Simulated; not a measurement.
**IrO: magnetic order and moments**

This session on IrO sets out to relax the cell, then find which magnetic order is lowest.

Program: an electronic-structure code. Level of theory: DFT PBEsol, scalar-relativistic, plane waves, PAW for the base; runs at other levels say so in their headings and inputs. These are calculated values, not measurements.

2 further runs of the same task are left out: 1 for a known fault of the program, 1 that didn't finish.

## 1. The starting structure

It takes space group P6_3/mmc (No. 194, hexagonal). The conventional cell has a = 2.920 Å, b = 2.920 Å, c = 4.526 Å, α = 90.00°, β = 90.00°, γ = 120.00°. Ir (site symmetry -3m) has 6 O at 2.03 Å and 2 Ir at 2.26 Å as nearest neighbours. Around O (site symmetry -6m2) lie 6 Ir at 2.03 Å.

As a file:

```xyz
4
Lattice="2.9202 0.0000 0.0000 -1.4601 2.5290 0.0000 0.0000 0.0000 4.5263" Properties=species:S:1:pos:R:3 pbc="T T T"
Ir    0.0000    0.0000    0.0000
Ir    0.0000    0.0000    2.2631
O     0.0000    1.6860    1.1316
O     1.4601    0.8430    3.3947
```

This is a hypothetical structure, made by putting the elements on a prototype's sites.

## 2. A first look at the start

input.yaml reads:

```yaml
crystal:
  lattice:
    - [2.9201847343, 0.0, 0.0]
    - [-1.4600923672, 2.5289541637, 0.0]
    - [0.0, 0.0, 4.5262863382]
  atoms:
    - { symbol: Ir, position: [0.0, 0.0, 0.0], spin: 1.0 }
    - { symbol: Ir, position: [0.0, 0.0, 0.5], spin: 1.0 }
    - { symbol: O, position: [0.3333333333, 0.6666666667, 0.25] }
    - { symbol: O, position: [0.6666666667, 0.3333333333, 0.75] }
basis:
  ecutwfc: 420
kpoints:
  mp_grid: { grid: [6, 6, 4] }
hamiltonian:
  xc: pbesol
scf:
  occupations: { method: gaussian, width: 0.1 }
  lower_state_search: "off"
output:
  forces: true
  stress: true
  eigenvalues: true
  populations: true
magnetization:
  spin_polarized: true
```

The run is started by

```bash
dft run input.yaml --threads 1 --pin off --max-ram 2560MiB --backend cpu --events-out ev --progress --plain --runs-dir out
```

Log, cut to the lines that bear on the results:

```text
Warning: RAYON_NUM_THREADS=1 ignored (pool sized by the plan → 1); use --threads N
[...]
Pseudopotentials: kind: paw
Pseudopotential: Ir, paw, valence charge 17, recommended cutoff 420 eV (normal), Ir.paw
Pseudopotential: O, paw, valence charge 6, recommended cutoff 420 eV (normal), O.paw
Functional definition: PBEsol
[...]
Crystal: 4 atoms, lattice volume = 33.427 Å³
Basis set: ecut = 420 eV, 627 PW (Γ), exchange–correlation on 40×40×64 points (8 copies of the dense FFT grid, shifted against one another)
Bands: 29, of which v1, the nominal top of the filled ones, is band 23 counted from 1 (22 counted from 0)
Symmetry: 24 space group operations
Space group: P63/mmc (ITA 194), of the structure as read, at distance tolerance 3.2e-5 Å
Magnetic group: BNS 194.263 (UNI 1493), of the structure as read, at distance tolerance 3.2e-5 Å
k-points: 21 of 144
[...]
WARN: the starting moments were not kept: the SCF closed with an absolute magnetisation of 1.3e-6 μB, where they sum to 2 μB in size (2 sites). That is at most 0.1 of that sum. Measured as dr2_m measures the in/out step, that magnetisation stands 3.3e-13 eV from none, at or under the [...]
Free energy (F): -24705.466164 eV
[...]
E sigma→0 (E₀):  -24705.460091 eV
Entropy (-TS):   -0.012145 eV (-3.036 meV/atom)
Fermi energy:    28.226511 eV
[...]
--- Forces (eV/Å), atoms counted from 1 ---
  atom   1  Ir     0.00000000     0.00000000    -0.00000000
  atom   2  Ir     0.00000000    -0.00000000     0.00000000
  atom   3  O      0.00000000    -0.00000000     0.00000000
  atom   4  O     -0.00000000     0.00000000     0.00000000
[...]
--- Stress (GPa, compression-positive) ---
      146.510968      -0.000000       0.000000
       -0.000000     146.510968       0.000000
        0.000000       0.000000     260.109354
  P = ⅓ Tr σ = 184.3771 GPa (1843.771 kbar)
--- Band table (eV; the first three rows and the last of 42) ---
[...]
--- Löwdin populations: 4 sites ---
  site symbol       q [e]    m [muB]
     0     Ir     16.2557    -0.0000
     1     Ir     16.2557    -0.0000
     2      O      6.6140     0.0000
     3      O      6.6140     0.0000
  spilling = 0.005662 (of n_electrons = 46.000000)
```

Run time: 4.6 s. Hardware: 1 thread of Arm Neoverse V1, shared host; peak memory 0.29 GiB.

Site by site:

```csv
atom,Löwdin electrons
Ir1,16.26
Ir2,16.26
O3,6.61
O4,6.61
```

The Löwdin counts miss 0.26 of the 46 electrons, which the atomic orbitals do not span, so they are no charges.

Read-out: pressure 184.4 GPa, largest force 0.00 eV/Å, gap on this mesh none (metal). Stress or forces are large, so a loose relaxation on a coarse mesh comes first.

## 3. Coarse relaxation

input.yaml reads:

```yaml
crystal:
  lattice:
    - [2.9201847343, 0.0, 0.0]
    - [-1.4600923672, 2.5289541637, 0.0]
    - [0.0, 0.0, 4.5262863382]
  atoms:
    - { symbol: Ir, position: [0.0, 0.0, 0.0] }
    - { symbol: Ir, position: [0.0, 0.0, 0.5] }
    - { symbol: O, position: [0.3333333333, 0.6666666667, 0.25] }
    - { symbol: O, position: [0.6666666667, 0.3333333333, 0.75] }
basis:
  ecutwfc: 420
kpoints:
  mp_grid: { grid: [6, 6, 4] }
hamiltonian:
  xc: pbesol
scf:
  occupations: { method: gaussian, width: 0.1 }
output:
  forces: true
  stress: true
  eigenvalues: true
relax:
  adjacent_minimum: "off"
  f_tol: 0.05
  max_steps: 80
  cell: { stress_tol: 0.5 }
```

The run is started by

```bash
dft run input.yaml --threads 1 --pin off --max-ram 2560MiB --backend cpu --events-out ev --progress --plain --runs-dir out
```

Log:

```text
Warning: RAYON_NUM_THREADS=1 ignored (pool sized by the plan → 1); use --threads N
Engine: dft, aarch64-unknown-linux-gnu
[... 4 set-up lines as earlier in the session ...]
  exchange = pbesol_x
  correlation = pbesol_c
Crystal: 4 atoms, lattice volume = 33.427 Å³
Basis set: ecut = 420 eV, 627 PW (Γ), exchange–correlation on 40×40×64 points (8 copies of the dense FFT grid, shifted against one another)
Bands: 28, of which v1, the nominal top of the filled ones, is band 23 counted from 1 (22 counted from 0)
[... 2 set-up lines as earlier in the session ...]
k-points: 21 of 144
Non-local potential: Ir, projectors of the file, l = 0: 3, l = 1: 2, l = 2: 2, l = 3: 1
Non-local potential: O, projectors of the file, l = 0: 2, l = 1: 2, l = 2: 1
PAW form: soft (Blöchl's): semilocal exchange-correlation on the pseudo side does not see the compensation charge
PAW frozen core: Ir, regenerated for the run's functional, and the local potential with it (the file was generated under x = pbe(κ = 0.804, μ = 0.2195149727645171), c = pbe(β = 0.06672455060314922))
PAW frozen core: O, regenerated for the run's functional, and the local potential with it (the file was generated under x = pbe(κ = 0.804, μ = 0.2195149727645171), c = pbe(β = 0.06672455060314922))
PAW one-centre angular grid: Ir, 590 points (default); XC on 64 Gauss nodes
PAW one-centre angular grid: O, 110 points (default); XC on 64 Gauss nodes
Initial density: superposition of atomic densities (neutral atoms: chi_scale 0, normalization atom), corrected by the library's trained network
Initial wavefunctions: pseudopotential atomic-orbital guess
Functional: x = pbesol(κ = 0.804, μ = 0.12345679012345678), c = pbesol(β = 0.046)
SCF iter   1: F=—  HF=-24705.514093 eV  |F-HF|=—  |Δ(HF+E_count)|=         —  Δρ=3.80e-2  dr2=1.34e-1  ethr=1.77e-3  ⟨swp⟩=5.4  Hψ=2334  notcnv=0
preconditioner: auto → Kerker (q_TF=auto, 2.877 Å⁻¹)  [metal: Δε(μ)=0.045 eV  Ē_g=11.933 eV  σ=0.100 eV  W_gap=0.25  n_scr=22 (ndim 8)  ℏωp=35.2 eV  f_vac=0.000  D(μ)=2.50/eV (n_scr^D=22)]
SCF iter   2: F=—  HF=-24705.480876 eV  |F-HF|=—  |Δ(HF+E_count)|=   3.32e-2  Δρ=2.00e-2  dr2=4.23e-2  ethr=2.90e-4  ⟨swp⟩=1.0  Hψ=756  notcnv=0
SCF iter   3: F=—  HF=-24705.466319 eV  |F-HF|=—  |Δ(HF+E_count)|=   1.46e-2  Δρ=2.38e-3  dr2=1.34e-3  ethr=9.19e-5  ⟨swp⟩=1.0  Hψ=582  notcnv=0
SCF iter   4: F=—  HF=-24705.466210 eV  |F-HF|=—  |Δ(HF+E_count)|=   1.08e-4  Δρ=5.33e-4  dr2=8.83e-5  ethr=2.92e-6  ⟨swp⟩=1.5  Hψ=632  notcnv=0
SCF iter   5: F=—  HF=-24705.466163 eV  |F-HF|=—  |Δ(HF+E_count)|=   4.71e-5  Δρ=9.97e-5  dr2=1.87e-6  ethr=1.92e-7  ⟨swp⟩=2.1  Hψ=838  notcnv=0
SCF iter   6: F=-24705.466164 eV  HF=-24705.466164 eV  |F-HF|=1.41e-8  |Δ(HF+E_count)|=   3.00e-7  Δρ=1.93e-5  dr2=9.07e-8  ethr=2.17e-10  ⟨swp⟩=4.8  Hψ=2668  notcnv=0
SCF 1 converged in 6 iterations: F = -24705.466164 eV  dr2 = 9.07e-8
relax step   1: F+E_penalty+E_count = -24705.46616351 eV  Δ(F+E_penalty+E_count) = +0.000e0 eV  max|allowed force component| = 6.708e-17 eV/Å  Δτ_max = 0.0000 Å  P = +184.378 GPa  Ω = 33.427 Å³  (6 SCF iters, dr2 threshold 1.00e-7 eV, accepted)
Crystal: 4 atoms, lattice volume = 36.972 Å³
Basis set: ecut = 420 eV, 711 PW (Γ), exchange–correlation on 40×40×64 points (8 copies of the dense FFT grid, shifted against one another)
Initial density: handed on by an earlier stage of this run
Initial wavefunctions: those handed on with the density
iter 1 solved again at ethr=2.69e-4 eV; its pass at ethr=3.10e-3 eV (dr2=1.24e-1 eV) is discarded
SCF iter   1: F=—  HF=-24708.805410 eV  |F-HF|=—  |Δ(HF+E_count)|=         —  Δρ=1.79e-2  dr2=1.28e-1  ethr=2.69e-4  ⟨swp⟩=1.0  Hψ=2809  notcnv=0
preconditioner: auto → Kerker (q_TF=auto, 2.829 Å⁻¹)  [metal: Δε(μ)=0.032 eV  Ē_g=10.812 eV  σ=0.100 eV  W_gap=0.18  n_scr=22 (ndim 8)  ℏωp=33.4 eV  f_vac=0.000  D(μ)=4.48/eV (n_scr^D=66)]
SCF iter   2: F=—  HF=-24708.778937 eV  |F-HF|=—  |Δ(HF+E_count)|=   2.65e-2  Δρ=9.71e-3  dr2=4.11e-2  ethr=2.69e-4  ⟨swp⟩=1.1  Hψ=604  notcnv=0
SCF iter   3: F=—  HF=-24708.766453 eV  |F-HF|=—  |Δ(HF+E_count)|=   1.25e-2  Δρ=2.05e-3  dr2=1.34e-3  ethr=8.92e-5  ⟨swp⟩=2.6  Hψ=980  notcnv=0
SCF iter   4: F=—  HF=-24708.766294 eV  |F-HF|=—  |Δ(HF+E_count)|=   1.59e-4  Δρ=4.72e-4  dr2=4.32e-5  ethr=2.91e-6  ⟨swp⟩=2.4  Hψ=862  notcnv=0
SCF iter   5: F=—  HF=-24708.766236 eV  |F-HF|=—  |Δ(HF+E_count)|=   5.77e-5  Δρ=1.22e-4  dr2=4.02e-6  ethr=9.39e-8  ⟨swp⟩=2.1  Hψ=851  notcnv=0
SCF iter   6: F=-24708.766238 eV  HF=-24708.766238 eV  |F-HF|=8.84e-8  |Δ(HF+E_count)|=   1.56e-6  Δρ=3.22e-5  dr2=3.39e-7  ethr=8.70e-10  ⟨swp⟩=5.5  Hψ=2368  notcnv=0
SCF 2 converged in 6 iterations: F = -24708.766238 eV  dr2 = 3.39e-7
relax step   2: F+E_penalty+E_count = -24708.76623789 eV  Δ(F+E_penalty+E_count) = -3.300e0 eV  max|allowed force component| = 2.313e-17 eV/Å  Δτ_max = 0.0000 Å  P = +98.107 GPa  Ω = 36.972 Å³  energy of the carried Pulay correction = -1.583e-2 eV  (6 SCF iters, dr2 threshold 4.00e-7 eV, accepted)
Crystal: 4 atoms, lattice volume = 40.922 Å³
Basis set: ecut = 420 eV, 785 PW (Γ), exchange–correlation on 40×40×64 points (8 copies of the dense FFT grid, shifted against one another)
iter 1 solved again at ethr=2.15e-4 eV; its pass at ethr=3.10e-3 eV (dr2=9.87e-2 eV) is discarded
SCF iter   1: F=—  HF=-24710.534717 eV  |F-HF|=—  |Δ(HF+E_count)|=         —  Δρ=1.45e-2  dr2=1.01e-1  ethr=2.15e-4  ⟨swp⟩=1.0  Hψ=2758  notcnv=0
preconditioner: auto → Kerker (q_TF=auto, 2.782 Å⁻¹)  [metal: Δε(μ)=0.040 eV  Ē_g=9.769 eV  σ=0.100 eV  W_gap=0.22  n_scr=22 (ndim 8)  ℏωp=31.8 eV  f_vac=0.000  D(μ)=4.15/eV (n_scr^D=54)]
SCF iter   2: F=—  HF=-24710.514772 eV  |F-HF|=—  |Δ(HF+E_count)|=   1.99e-2  Δρ=8.11e-3  dr2=3.46e-2  ethr=2.15e-4  ⟨swp⟩=1.0  Hψ=588  notcnv=0
SCF iter   3: F=—  HF=-24710.504858 eV  |F-HF|=—  |Δ(HF+E_count)|=   9.91e-3  Δρ=1.70e-3  dr2=9.97e-4  ethr=7.53e-5  ⟨swp⟩=2.1  Hψ=791  notcnv=0
SCF iter   4: F=—  HF=-24710.504799 eV  |F-HF|=—  |Δ(HF+E_count)|=   5.93e-5  Δρ=3.84e-4  dr2=5.11e-5  ethr=2.17e-6  ⟨swp⟩=2.3  Hψ=1029  notcnv=0
SCF iter   5: F=—  HF=-24710.504853 eV  |F-HF|=—  |Δ(HF+E_count)|=   5.35e-5  Δρ=1.11e-4  dr2=4.83e-6  ethr=1.11e-7  ⟨swp⟩=1.1  Hψ=592  notcnv=0
SCF iter   6: F=-24710.504854 eV  HF=-24710.504854 eV  |F-HF|=7.60e-8  |Δ(HF+E_count)|=   1.37e-6  Δρ=2.45e-5  dr2=2.51e-7  ethr=8.70e-10  ⟨swp⟩=3.6  Hψ=2261  notcnv=0
SCF 3 converged in 6 iterations: F = -24710.504854 eV  dr2 = 2.51e-7
relax step   3: F+E_penalty+E_count = -24710.50485380 eV  Δ(F+E_penalty+E_count) = -1.739e0 eV  max|allowed force component| = 1.388e-17 eV/Å  Δτ_max = 0.0000 Å  P = +39.247 GPa  Ω = 40.922 Å³  energy of the carried Pulay correction = -3.171e-2 eV  (6 SCF iters, dr2 threshold 4.00e-7 eV, accepted)
[... from here on, the SCF cycles and remarks between the steps are left out ...]
relax step   4: F+E_penalty+E_count = -24711.00651871 eV  Δ(F+E_penalty+E_count) = -5.017e-1 eV  max|allowed force component| = 1.018e-16 eV/Å  Δτ_max = 0.0000 Å  P = +4.050 GPa  Ω = 44.346 Å³  energy of the carried Pulay correction = -4.421e-2 eV  (6 SCF iters, dr2 threshold 4.00e-7 eV, accepted)
relax step   5: F+E_penalty+E_count = -24711.01674792 eV  Δ(F+E_penalty+E_count) = -1.023e-2 eV  max|allowed force component| = 5.551e-17 eV/Å  Δτ_max = 0.0000 Å  P = +0.214 GPa  Ω = 44.722 Å³  energy of the carried Pulay correction = -4.552e-2 eV  (6 SCF iters, dr2 threshold 4.00e-7 eV, accepted)
relax step   6: F+E_penalty+E_count = -24711.01810332 eV  Δ(F+E_penalty+E_count) = -1.355e-3 eV  max|allowed force component| = 2.220e-16 eV/Å  Δτ_max = 0.0000 Å  P = +0.214 GPa  Ω = 44.639 Å³  energy of the carried Pulay correction = -4.525e-2 eV  (6 SCF iters, dr2 threshold 4.00e-7 eV, accepted)
relax step   7: F+E_penalty+E_count = -24711.27712530 eV  Δ(F+E_penalty+E_count) = -2.590e-1 eV  max|allowed force component| = 1.665e-16 eV/Å  Δτ_max = 0.0000 Å  P = +7.577 GPa  Ω = 44.639 Å³  stress off target by 1.19e1 GPa  SCF on the basis re-selected at this cell (its energy is not comparable with the rows above)  (6 SCF iters)
relax step   8: F+E_penalty+E_count = -24711.30739131 eV  Δ(F+E_penalty+E_count) = -3.027e-2 eV  max|allowed force component| = 5.089e-17 eV/Å  Δτ_max = 0.0000 Å  P = +1.481 GPa  Ω = 45.529 Å³  energy of the carried Pulay correction = -3.644e-3 eV  (6 SCF iters, dr2 threshold 4.00e-7 eV, accepted)
relax step   9: F+E_penalty+E_count = -24711.30979693 eV  Δ(F+E_penalty+E_count) = -2.406e-3 eV  max|allowed force component| = 5.551e-17 eV/Å  Δτ_max = 0.0000 Å  P = +0.017 GPa  Ω = 45.696 Å³  energy of the carried Pulay correction = -4.419e-3 eV  (6 SCF iters, dr2 threshold 4.00e-7 eV, accepted)
relax step  10: F+E_penalty+E_count = -24711.31460923 eV  Δ(F+E_penalty+E_count) = -4.812e-3 eV  max|allowed force component| = 8.789e-17 eV/Å  Δτ_max = 0.0000 Å  P = +0.026 GPa  Ω = 45.696 Å³  stress off target by 5.15e-1 GPa  SCF on the basis re-selected at this cell (its energy is not comparable with the rows above)  (6 SCF iters)
relax step  11: F+E_penalty+E_count = -24711.31519477 eV  Δ(F+E_penalty+E_count) = -5.855e-4 eV  max|allowed force component| = 5.551e-17 eV/Å  Δτ_max = 0.0000 Å  P = -0.012 GPa  Ω = 45.646 Å³  energy of the carried Pulay correction = +1.733e-4 eV  (6 SCF iters, dr2 threshold 4.00e-7 eV, accepted)
Basis set: ecut = 420 eV, 895 PW (Γ), exchange–correlation on 48×48×80 points (8 copies of the dense FFT grid, shifted against one another)
iter 1 solved again at ethr=3.49e-8 eV; its pass at ethr=3.10e-3 eV (dr2=1.60e-5 eV) is discarded
SCF iter   1: F=—  HF=-24711.315020 eV  |F-HF|=—  |Δ(HF+E_count)|=         —  Δρ=6.57e-5  dr2=7.90e-8  ethr=3.49e-8  ⟨swp⟩=3.3  Hψ=3676  notcnv=0
preconditioner: auto → Kerker (q_TF=auto, 2.732 Å⁻¹)  [metal: Δε(μ)=0.021 eV  Ē_g=8.666 eV  σ=0.100 eV  W_gap=0.12  n_scr=22 (ndim 8)  ℏωp=30.1 eV  f_vac=0.000  D(μ)=5.26/eV (n_scr^D=66)]
SCF iter   2: F=—  HF=-24711.315029 eV  |F-HF|=—  |Δ(HF+E_count)|=   8.56e-6  Δρ=3.35e-5  dr2=1.98e-8  ethr=1.72e-10  ⟨swp⟩=2.6  Hψ=1044  notcnv=0
iter 3 did not close the SCF: its close was put off for the readings that it lacked (scf_convergence_deferred on its scf_iter line)
SCF iter   3: F=-24711.315030 eV  HF=-24711.315030 eV  |F-HF|=2.33e-10  |Δ(HF+E_count)|=   5.74e-7  Δρ=1.14e-6  dr2=1.32e-10  ethr=4.31e-11  ⟨swp⟩=2.2  Hψ=766  notcnv=0
iter 4 did not close the SCF: its close was put off for the readings that it lacked (scf_convergence_deferred on its scf_iter line)
SCF iter   4: F=-24711.315030 eV  HF=-24711.315030 eV  |F-HF|=7.28e-12  |Δ(HF+E_count)|=  2.66e-10  Δρ=2.14e-7  dr2=1.07e-11  ethr=1.00e-12  ⟨swp⟩=1.0  Hψ=589  notcnv=0
iter 5 did not close the SCF: its close was put off for the readings that it lacked (scf_convergence_deferred on its scf_iter line)
SCF iter   5: F=-24711.315030 eV  HF=-24711.315030 eV  |F-HF|=3.64e-12  |Δ(HF+E_count)|=  3.64e-12  Δρ=7.11e-8  dr2=2.32e-12  ethr=1.00e-12  ⟨swp⟩=1.0  Hψ=588  notcnv=0
iter 6 did not close the SCF: its close was put off for the readings that it lacked (scf_convergence_deferred on its scf_iter line)
SCF iter   6: F=-24711.315030 eV  HF=-24711.315030 eV  |F-HF|=3.64e-12  |Δ(HF+E_count)|=  1.09e-11  Δρ=1.88e-8  dr2=1.71e-13  ethr=1.00e-12  ⟨swp⟩=1.0  Hψ=588  notcnv=0
SCF iter   7: F=-24711.315030 eV  HF=-24711.315030 eV  |F-HF|=7.28e-12  |Δ(HF+E_count)|=    0.00e0  Δρ=3.20e-9  dr2=2.39e-15  ethr=1.00e-12  ⟨swp⟩=1.0  Hψ=1260  notcnv=0
SCF 12 converged in 7 iterations: F = -24711.315030 eV  dr2 = 2.39e-15
relax step  12: F+E_penalty+E_count = -24711.31502957 eV  Δ(F+E_penalty+E_count) = +1.652e-4 eV  max|allowed force component| = 9.252e-18 eV/Å  Δτ_max = 0.0000 Å  P = -0.015 GPa  Ω = 45.646 Å³  stress off target by 5.95e-2 GPa  SCF on the basis re-selected at this cell (its energy is not comparable with the rows above)  (7 SCF iters)
basis re-selected at this cell: Δ(F+E_penalty+E_count) = +1.652e-4 eV, ΔP = -0.003 GPa vs the last step (what re-selecting the basis moved, of the pressure what is left beyond the Pulay correction that the steps carried, after the strain that the cell walked since its last selection, with what the two solves' SCF thresholds leave and, on support functions, any second-order correction that the steps lacked; it is no measure of the basis error at this ecutwfc). The dense FFT grid was sized anew with the basis: this SCF ran on 24×24×40 points, the steps before it on 24×24×36, so part of this shift can come from that change (see relax.cell in the input reference). This SCF's stress stands 5.95e-2 GPa from its target on what of the cell is left free (relax.cell.stress_tol is 5.00e-1 GPa) and its largest allowed force component is 9.25e-18 eV/Å (relax.f_tol is 5.00e-2 eV/Å): within both
SCF converged after 7 iterations
Free energy (F): -24711.315030 eV
Harris-Foulkes:  -24711.315030 eV  (|F-HF|=7.28e-12)
Internal energy: -24711.288707 eV  (E = F + TS)
E sigma→0 (E₀):  -24711.301868 eV
Entropy (-TS):   -0.026323 eV (-6.581 meV/atom)
Fermi energy:    18.425129 eV
--- Per-component energies (eV) ---
  E_band       = -299.213783
  E_kinetic    = 1595.840934
  E_local      = -3118.641459  (includes V_loc(G=0)·N_el)
  E_nonlocal   = 252.390813
  E_hartree    = 1145.885077
  E_xc         = -674.488501
  E_vxc        = -780.817761  (∫ρ·V_xc dr)
  E_paw        = -18481.383943  (= ΣΔE_a)
  E_vpaw       = -539.761235  (= ΣTr[D̂ρ^β])
  E_aug_tail   = 0.004771  (compensation charges beyond the density's cutoff)
  E_ewald      = -5431.497545
  E_core_change = 0.601145  (= ΣΔE_core)
  E_smearing   = -0.026323  (= −TS)
  E_closure    = 0.000000  (closes the sum)
  Σ components = -24711.315030   (vs F -24711.315030, Δ=0.00e0)
--- Forces (eV/Å), atoms counted from 1 ---
  atom   1  Ir    -0.00000000    -0.00000000    -0.00000000
  atom   2  Ir     0.00000000     0.00000000     0.00000000
  atom   3  O      0.00000000     0.00000000     0.00000000
  atom   4  O     -0.00000000     0.00000000     0.00000000
  max |Σ_I F_I| component: 2.10e-30 eV/Å
--- Stress (GPa, compression-positive) ---
       -0.051789      -0.000000       0.000000
       -0.000000      -0.051789       0.000000
        0.000000       0.000000       0.059508
  P = ⅓ Tr σ = -0.0147 GPa (-0.147 kbar)
--- Band table (eV; the first three rows and the last of 21) ---
  k-point 0: bands = ["-73.7806", "-73.7552", "-31.1488", "-30.6749", "-30.5149", "-30.5149", "-30.4695", "-30.4695", "-2.6012", "-1.5022", "8.9964", "11.1888", "11.1888", "12.9471", "13.5557", "13.8527", "13.8527", "15.6181", "15.6181", "15.9321", "15.9321", "16.5907", "18.1186", "18.1186", "19.0773", "20.1470", "20.1470", "22.4833"]
  k-point 1: bands = ["-73.7769", "-73.7590", "-31.0811", "-30.7460", "-30.5083", "-30.5083", "-30.4762", "-30.4762", "-2.4521", "-1.6779", "9.4337", "11.4368", "11.4368", "12.1160", "13.1486", "13.1486", "14.0036", "15.8392", "15.8392", "16.4873", "16.4873", "17.7237", "17.8939", "18.0433", "18.0433", "19.7477", "19.7477", "21.4548"]
  k-point 2: bands = ["-73.7679", "-73.7679", "-30.9152", "-30.9152", "-30.4923", "-30.4923", "-30.4923", "-30.4923", "-2.0780", "-2.0780", "10.5988", "10.5988", "12.1405", "12.1405", "12.1405", "12.1405", "15.6819", "15.6819", "16.3731", "16.3731", "16.3731", "16.3731", "18.7643", "18.7643", "18.7643", "18.7643", "19.6601", "19.6601"]
  k-point 20: bands = ["-73.7617", "-73.7617", "-30.8914", "-30.8914", "-30.5907", "-30.5907", "-30.5883", "-30.5883", "-1.5807", "-1.5807", "10.5680", "10.5680", "11.2068", "11.2068", "11.3571", "11.3571", "16.2525", "16.2525", "16.8291", "16.8291", "17.7555", "17.7555", "17.7817", "17.7817", "20.7632", "20.7632", "24.2875", "24.2875"]
--- Relaxed structure (9 steps of the walk, 9 accepted, 3 SCFs on fresh bases) ---
  F+E_penalty+E_count = -24711.31502957 eV   max|allowed force component| = 9.252e-18 eV/Å   (the final SCF, on the basis selected at the relaxed cell)
  cell:  # Å, volume = 45.6462 Å³
    - [3.1266482270413753, 3.090854954367533e-11, 0.0]
    - [-1.5633241135474552, 2.7077567932999513, 0.0]
    - [0.0, 0.0, 5.391580825444275]
  atoms:
    - { symbol: Ir, position: [-1.0150092010444934e-34, 8.626955547500603e-35, 7.891316038961745e-103] }
    - { symbol: Ir, position: [-1.0713596314499353e-34, 8.547627220634532e-35, 0.49999999999999994] }
    - { symbol: O, position: [0.3333333333333333, 0.6666666666666667, 0.24999999999999997] }
    - { symbol: O, position: [0.6666666666666665, 0.3333333333333333, 0.7499999999999999] }
```

Run time: 18 s. Hardware: 1 thread of Arm Neoverse V1, shared host; peak memory 0.32 GiB.

Relaxation path:

```csv
step,energy from step 1 (eV/cell),largest force component (eV/Å),pressure (GPa),volume (Å³)
1,0.0000,0.0000,184.38,33.43
2,-3.3001,0.0000,98.11,36.97
3,-5.0387,0.0000,39.25,40.92
4,-5.5404,0.0000,4.05,44.35
5,-5.5506,0.0000,0.21,44.72
6,-5.5519,0.0000,0.21,44.64
7,-5.8110,0.0000,7.58,44.64
8,-5.8412,0.0000,1.48,45.53
9,-5.8436,0.0000,0.02,45.70
10,-5.8484,0.0000,0.03,45.70
11,-5.8490,0.0000,-0.01,45.65
12,-5.8489,0.0000,-0.01,45.65
```

Step 1 is the start. Steps 7, 10, 12 each repeat the geometry before them on a plane-wave basis chosen anew, so the energy can jump there without any move.

|  | before | after | change |
| --- | --- | --- | --- |
| a (Å) | 2.920 | 3.127 | +7.1 % |
| b (Å) | 2.920 | 3.127 | +7.1 % |
| c (Å) | 4.526 | 5.392 | +19.1 % |
| volume (Å³/atom) | 8.36 | 11.41 | +36.6 % |
| shortest distance (Å) | 2.031 | 2.253 | +11.0 % |
| space group (0.01 Å) | P6_3/mmc | P6_3/mmc | same |

Forces and stress were held to the start's 24 operations: a distortion of lower symmetry was not tested.

[end of part 1 of 2]
